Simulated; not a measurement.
# CuF: a trial structure relaxed, part 4 of 4

Aim: relax CuF from this start, FeSi (B20) type (P2_13, No. 198), and see where it ends.

DFT PBE, scalar-relativistic, plane waves, PAW.

## Step 5: A further run, with the input changed

input.yaml

```yaml
crystal:
  lattice:
    - [4.6045215203, 0.0, 0.0]
    - [0.0, 4.6045215203, 0.0]
    - [0.0, 0.0, 4.6045215203]
  atoms:
    - { symbol: Cu, position: [0.1755424481, 0.1755424481, 0.1755424481], spin: 2.0 }
    - { symbol: Cu, position: [0.3244575519, 0.8244575519, 0.6755424481] }
    - { symbol: Cu, position: [0.6755424481, 0.3244575519, 0.8244575519] }
    - { symbol: Cu, position: [0.8244575519, 0.6755424481, 0.3244575519] }
    - { symbol: F, position: [0.9291096672, 0.9291096672, 0.9291096672] }
    - { symbol: F, position: [0.5708903328, 0.0708903328, 0.4291096672] }
    - { symbol: F, position: [0.4291096672, 0.5708903328, 0.0708903328] }
    - { symbol: F, position: [0.0708903328, 0.4291096672, 0.5708903328] }
basis:
  ecutwfc: 420
kpoints:
  mp_grid: { grid: [8, 8, 8] }
hamiltonian:
  xc: pbe
scf:
  occupations: { method: gaussian, width: 0.01 }
  max_iter: 100
output:
  forces: true
  eigenvalues: true
  stress: true
```

On the command line:

```
dft run input.yaml --threads 1 --pin off --max-ram 2560MiB --backend cpu --events-out ev --progress --plain --runs-dir out
```

Standard output:

```text
Error: inconsistent input (magnetization.spin_polarized): false but per-atom `spin:`, `per_species`, `initial_magnetization`, `magnetic_field`, or `spin_locking` is set
```

Run time: 0.03 s. Hardware: 1 thread of Arm Neoverse V1, shared host; peak memory 0.03 GiB.

## Step 6: Reading the log

Nothing was computed: the input was turned down at the start. The line that matters: «inconsistent input (magnetization.spin_polarized): false but per-atom `spin:`, `per_species`, `initial_magnetization`, `magnetic_field`, or `spin_locking` is set»

Moments need two spin channels, and the input asks for one.

What to do: make the spin settings agree.

## Step 7: Results

What follows sums up all 4 parts. Changes of volume or cell count from the first structure of part 1.

Formation energies count from the elements, computed with the same settings in runs not shown here.

```
                          quantity                                                                      value
                              cell  a = 4.605 Å, b = 4.605 Å, c = 4.605 Å, α = 90.00°, β = 90.00°, γ = 90.00°
                       space group                                                            P2_13 (No. 198)
                            volume                                                              12.20 Å³/atom
                   gap on the mesh                                                                    0.16 eV
formation energy from the elements                                                             -0.855 eV/atom
```

**Reading.** The space group stayed P2_13, and from the first guess the volume went from 9.26 to 12.20 Å³/atom. With -0.85 eV/atom it lies under the elements, which doesn't yet make it stable against other compounds of them.
